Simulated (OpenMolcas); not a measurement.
# Si2H2OF2 (SMILES F[Si]1(F)O[SiH2]1): a chain of runs, part 2 of 3

OpenMolcas 26.06. The steps go on from the part before.

## (5) An energy scan at SC-NEVPT2(2,2)/ANO-RCC-VDZP (DKH2, RICD fitting, pt2 variant SC-NEVPT2) (run 4)

Input file step4.input:

```
>>> COPY $CurrDir/step2.RasOrb $Project.RasOrb
>>> ForEach K in (1, 2, 3, 4, 5, 6, 7, 8, 9)

&GATEWAY
 Coord=$CurrDir/point$K.xyz
 Basis=ANO-RCC-VDZP
 Group=NoSym
 RICD

&SEWARD

&RASSCF
 FileOrb=$Project.RasOrb
 Spin=1
 Nactel=2 0 0
 Inactive=27
 Ras2=2
 OrbListing=Nothing
 OrbAppear=Compact

&CASPT2
 SC-NEVPT2
 Frozen=13
>>> EndDo
```

Launch:

```sh
export MOLCAS_MEM=1860
pymolcas step4.input > step4.log
```

Log:

```text
--- Start Module: gateway ---

                                              &GATEWAY

                       available to each process: 1.9 GB of memory, 1 thread

++    Symmetry information:
      ---------------------

                    Character Table for C1

                             E
                    a        1  x, y, xy, Rz, z, xz, Ry, yz, Rx, I
--

++    Basis set information:
      ----------------------

      Basis set label: F.ANO-RCC...3S2P1D.

      Electronic valence basis set:
      ------------------
      Associated Effective Charge   9.000000 au
      Associated Actual Charge      9.000000 au
      Nuclear Model: Point charge

      Shell  nPrim  nBasis  Cartesian Spherical Contaminant
         s      14       3        X
         p       9       2        X
         d       4       1                 X

      Basis set label: SI.ANO-RCC...4S3P1D.

      Electronic valence basis set:
      ------------------
      Associated Effective Charge  14.000000 au
      Associated Actual Charge     14.000000 au
      Nuclear Model: Point charge

      Shell  nPrim  nBasis  Cartesian Spherical Contaminant
         s      17       4        X
         p      12       3        X
         d       5       1                 X

      Basis set label: F.ANO-RCC...3S2P1D.

      Electronic valence basis set:
      ------------------
      Associated Effective Charge   9.000000 au
      Associated Actual Charge      9.000000 au
      Nuclear Model: Point charge

      Shell  nPrim  nBasis  Cartesian Spherical Contaminant
         s      14       3        X
         p       9       2        X
         d       4       1                 X

      Basis set label: O.ANO-RCC...3S2P1D.

      Electronic valence basis set:
      ------------------
      Associated Effective Charge   8.000000 au
      Associated Actual Charge      8.000000 au
      Nuclear Model: Point charge

      Shell  nPrim  nBasis  Cartesian Spherical Contaminant
         s      14       3        X
         p       9       2        X
         d       4       1                 X

      Basis set label: SI.ANO-RCC...4S3P1D.

      Electronic valence basis set:
      ------------------
      Associated Effective Charge  14.000000 au
      Associated Actual Charge     14.000000 au
      Nuclear Model: Point charge

      Shell  nPrim  nBasis  Cartesian Spherical Contaminant
         s      17       4        X
         p      12       3        X
         d       5       1                 X

      Basis set label: H.ANO-RCC...2S1P.

      Electronic valence basis set:
      ------------------
      Associated Effective Charge   1.000000 au
      Associated Actual Charge      1.000000 au
      Nuclear Model: Point charge

      Shell  nPrim  nBasis  Cartesian Spherical Contaminant
         s       8       2        X
         p       4       1        X
--

++    Molecular structure info:
      -------------------------

                    ************************************************
                    **** Cartesian Coordinates / bohr, angstrom ****
                    ************************************************

     Center  Label                x              y              z                     x              y              z
        1      F1               0.820940      -2.833418       3.380393              0.434423      -1.499380       1.788827
        2      SI2              0.090939      -1.725849       0.708887              0.048123      -0.913280       0.375127
        3      F3              -0.347666      -4.110683      -1.028149             -0.183977      -2.175280      -0.544073
        4      O4               2.104631       0.360220      -0.429106              1.113723       0.190620      -0.227073
        5      SI5             -0.556670       2.213474      -0.260353             -0.294577       1.171320      -0.137773
        6      H6              -0.382292       4.136233       1.360603             -0.202300       2.188800       0.720000
        7      H7              -1.497753       3.109582      -2.740997             -0.792577       1.645520      -1.450473

                    ***************************************
                    *    InterNuclear Distances / bohr    *
                    ***************************************

               1 F1            2 SI2           3 F3            4 O4            5 SI5           6 H6
    1 F1       0.000000
    2 SI2      2.982709        0.000000
    3 F3       4.736274        2.982801        0.000000
    4 O4       5.134147        3.114750        5.134354        0.000000
    5 SI5      6.373693        4.108174        6.374022        3.247392        0.000000
    6 H6       7.355497        5.917151        8.585974        4.862727        2.520894        0.000000
    7 H7       8.841210        6.148743        7.509247        5.087338        2.800400        4.372801

               7 H7
    7 H7       0.000000

                    *******************************************
                    *    InterNuclear Distances / angstrom    *
                    *******************************************

[... 155 lines left out ...]
                                         RASSCF iterations: Energy and convergence statistics
[... 22 lines left out ...]
      conf/sym  11     Coeff  Weight
[... 24 lines left out ...]
      Final state energy(ies):
[... 96 lines left out ...]
      Spin density orbitals for root   1 are written to the SPDORB.1 file
[... 93 lines left out ...]
      Reference energy:        -854.4694686708
[... 16 lines left out ...]
      Total energy:            -855.2129589884
[... 322 lines left out ...]
      Convergence after 11 iterations
[... 16 lines left out ...]
      Natural orbitals and occupation numbers for root  1
[... 23 lines left out ...]
::    RASSCF root number  1 Total energy:   -854.48023606
[... 105 lines left out ...]
 ###    WARNING: User changed nr of frozen orbitals.                         ###
[... 84 lines left out ...]
      Total energy:            -855.2236994894
[... 15 lines left out ...]
      Reference weight:           0.82209
[... 327 lines left out ...]
      Note: transformation to natural orbitals
[... 12 lines left out ...]
      *                                                    Final results                                                     *
[... 20 lines left out ...]
      Von Neumann Entropy (Root   1) =  0.10647
[... 150 lines left out ...]
      Imaginary shift                            0.00
[... 40 lines left out ...]
      Reference weight:           0.82149
[... 27 lines left out ...]
::    SC-NEVPT2 Root  1     Total energy:   -855.21869972
[... 316 lines left out ...]
      printout of CI-coefficients larger than  0.05 for root  1
[... 12 lines left out ...]
++    Final optimization conditions:
[... 46 lines left out ...]
      Dipole Moment (debye):
[... 139 lines left out ...]
 Compute H0 matrices for state    1
[... 29 lines left out ...]
  FINAL SC-NEVPT2 RESULT:
[... 247 lines left out ...]
      Nuclear repulsion energy =  307.23693732
[... 90 lines left out ...]
      energy=    -854.421126
[... 15 lines left out ...]
      RASSCF energy for state  1                   -854.42112632
[... 105 lines left out ...]
      Natural orbitals for root   1 are written to the RASORB.1 file
[... 92 lines left out ...]
  FINAL PC-NEVPT2 RESULT:
[... 15 lines left out ...]
      Reference energy:        -854.4211263169
[... 314 lines left out ...]
                                         RASSCF iterations: Energy and convergence statistics
[... 22 lines left out ...]
      conf/sym  11     Coeff  Weight
[... 24 lines left out ...]
      Final state energy(ies):
[... 96 lines left out ...]
      Spin density orbitals for root   1 are written to the SPDORB.1 file
[... 93 lines left out ...]
      Reference energy:        -854.3861066724
[... 16 lines left out ...]
      Total energy:            -855.1289205475
[... 321 lines left out ...]
      Convergence after 11 iterations
[... 16 lines left out ...]
      Natural orbitals and occupation numbers for root  1
[... 23 lines left out ...]
::    RASSCF root number  1 Total energy:   -854.36079673
[... 105 lines left out ...]
 ###    WARNING: User changed nr of frozen orbitals.                         ###
[... 84 lines left out ...]
      Total energy:            -855.1031146454
[... 15 lines left out ...]
      Reference weight:           0.81856
[... 327 lines left out ...]
      Note: transformation to natural orbitals
[... 12 lines left out ...]
      *                                                    Final results                                                     *
[... 20 lines left out ...]
      Von Neumann Entropy (Root   1) =  0.93113
[... 150 lines left out ...]
      Imaginary shift                            0.00
[... 40 lines left out ...]
      Reference weight:           0.81841
[... 27 lines left out ...]
::    SC-NEVPT2 Root  1     Total energy:   -855.08981514
[... 316 lines left out ...]
      printout of CI-coefficients larger than  0.05 for root  1
[... 12 lines left out ...]
++    Final optimization conditions:
[... 46 lines left out ...]
      Dipole Moment (debye):
[... 14 lines left out ...]
++    LoProp analysis:
      ----------------

++    Static properties:
      ------------------

      LoProp Charges per center

                   F1       SI2      F3       O4       SI5      H6       H7
      Nuclear      9.0000  14.0000   9.0000   8.0000  14.0000   1.0000   1.0000
      Electronic  -9.5224 -12.5313  -9.5230  -8.8849 -13.4450  -1.0006  -1.0928

      Total       -0.5224   1.4687  -0.5230  -0.8849   0.5550  -0.0006  -0.0928
--

      Natural Bond Order analysis for root number:  1

++    Natural Bond Order analysis
      ---------------------------
      Based on LoProp computed density
      -------------------------------------------------------------------------------------
      Atom A       Atom B       Bond Order
        SI2          SI5            0.811
      -------------------------------------------------------------------------------------
      NBO located      1.622 electrons involved in    1 bonds.
      NBO located      1.000 non-bonded electrons on atom F1
      NBO located      1.019 non-bonded electrons on atom F1
      NBO located      1.005 non-bonded electrons on atom F1
      NBO located      0.973 non-bonded electrons on atom SI2
      NBO located      1.000 non-bonded electrons on atom SI2
      NBO located      0.996 non-bonded electrons on atom SI2
      NBO located      0.998 non-bonded electrons on atom SI2
      NBO located      0.997 non-bonded electrons on atom SI2
      NBO located      1.000 non-bonded electrons on atom F3
      NBO located      0.994 non-bonded electrons on atom F3
      NBO located      0.999 non-bonded electrons on atom O4
      NBO located      0.989 non-bonded electrons on atom O4
      NBO located      0.990 non-bonded electrons on atom SI5
      NBO located      1.000 non-bonded electrons on atom SI5
      NBO located      1.000 non-bonded electrons on atom SI5
      NBO located      0.998 non-bonded electrons on atom SI5
      NBO located      0.999 non-bonded electrons on atom SI5
      The remaining   10.972 electrons are to be considered as diffuse
--

--

      Average orbitals are written to the RASORB file
      Natural orbitals for root   1 are written to the RASORB.1 file
      Spin density orbitals for root   1 are written to the SPDORB.1 file

--- Stop Module: rasscf /rc=_RC_ALL_IS_WELL_ ---
--- Module rasscf spent 2 seconds ---

--- Start Module: caspt2 ---

                                              &CASPT2

                       available to each process: 1.9 GB of memory, 1 thread

 ###############################################################################
 ###    WARNING: User changed nr of frozen orbitals.                         ###
 ###############################################################################

++    Wave function specifications:
      -----------------------------

      Number of closed shell electrons          28
      Number of electrons in active shells       2
      Max number of holes in RAS1 space          0
      Max number of electrons in RAS3 space      0
      Number of inactive orbitals               14
      Number of active orbitals                  2
      Number of secondary orbitals              59
      Spin quantum number                      0.0
      State symmetry                             1
      Number of CSFs                             3
      Number of CASSCF root(s) available         1
      NEVPT2 state passed to geometry opt.       1
      A file JOBMIX will be created
      This is a CASSCF or RASSCF reference function
--

++    Orbital specifications:
      -----------------------

      Symmetry species                           1
                                                 a
      Frozen orbitals                           13
      Inactive orbitals                         14
      Active orbitals                            2
      Secondary orbitals                        59
      Deleted orbitals                           0
      Number of basis functions                 88
--

++    NEVPT2 specifications:
      ----------------------

      Type of calculation                        SS-NEVPT2
      Internal contraction for energies          partially and strongly contracted
                                                 (PC-NEVPT2 and SC-NEVPT2)
      Denominator threshold for SC-NEVPT2        1.00E-09
      Fock operator                              state-specific
      0th-order Hamiltonian                      DYALL
      IPEA shift                                 0.00
      Real shift                                 0.00
      Imaginary shift                            0.00
      The input orbitals will be transformed to quasi-canonical
--

--------------------------------------------------------------------------------
 Estimated memory requirements:
  POLY3 :                   250070
  RHS:                      644200
  SIGMA :                   621700
  PRPCTL:                        0
 Available workspace:    232485918

++ NEVPT2 computation for group   1

********************************************************************************
 Multi-State initialization phase begins for group   1
--------------------------------------------------------------------------------
********************************************************************************
 Compute H0 matrices for state    1
--------------------------------------------------------------------------------
--------------------------------------------------------------------------------
 H0 matrices have been computed.

********************************************************************************
  NEVPT2 EQUATION SOLUTION
--------------------------------------------------------------------------------

  Total nr of NEVPT2 parameters:
   Before reduction:      476766
   After  reduction:      467472

 Variance of |WF0>:       3.1785998130
-----------------------------------------------------------------------------------------------------------------------------

  FINAL PC-NEVPT2 RESULT:

      Reference energy:        -854.3446711033
      E2 (Non-variational):      -0.7413569802
      E2 (Variational):          -0.7413569802
      Total energy:            -855.0860280835
      Residual norm:              0.0000000000
      Reference weight:           0.81846

      Contributions to the PC-NEVPT2 correlation energy
      Active & Virtual Only:         -0.0000430514
      One Inactive Excited:          -0.0238389665
      Two Inactive Excited:          -0.7174749623

  FINAL SC-NEVPT2 RESULT:

      Reference energy:        -854.3446711033
      E2 (Non-variational):      -0.7413501832
      E2 (Variational):          -0.7413501832
      Total energy:            -855.0860212864
      Residual norm:              0.0000000000
      Reference weight:           0.81848

      Contributions to the SC-NEVPT2 correlation energy
      Active & Virtual only:         -0.0000430843
      One Inactive Excited:          -0.0238322593
      Two Inactive Excited:          -0.7174748396

   (Skip denominator check etc. with SC-NEVPT2 wavefunction)

   (Skipping property calculation,
    use PROP keyword to activate)
--

  Total SC-NEVPT2 energies:
::    SC-NEVPT2 Root  1     Total energy:   -855.08602129

  A NEW JOBIPH FILE NAMED 'JOBMIX' IS PREPARED.
********************************************************************************
--- Stop Module: caspt2 /rc=_RC_ALL_IS_WELL_ ---

>>> END FOREACH

.##################.
.# Happy landing! #.
.##################.

    Timing: Wall=68.32 User=63.73 System=4.48
```

Wall time 69 s (1 thread of Intel Xeon Platinum 8375C at 2.90GHz (Ice Lake), shared host); peak memory 0.086 GiB.

The scan, from its lowest point:

| H6–Si5 (Å) | energy (kJ/mol) |
| --- | --- |
| 1.334 | 28.2 |
| 1.482 | 0.0 |
| 1.630 | 13.1 |
| 1.852 | 67.6 |
| 2.149 | 156.0 |
| 2.519 | 248.8 |
| 2.964 | 316.6 |
| 3.556 | 351.5 |
| 4.445 | 361.4 |

(Continued in part 3 of 3.)
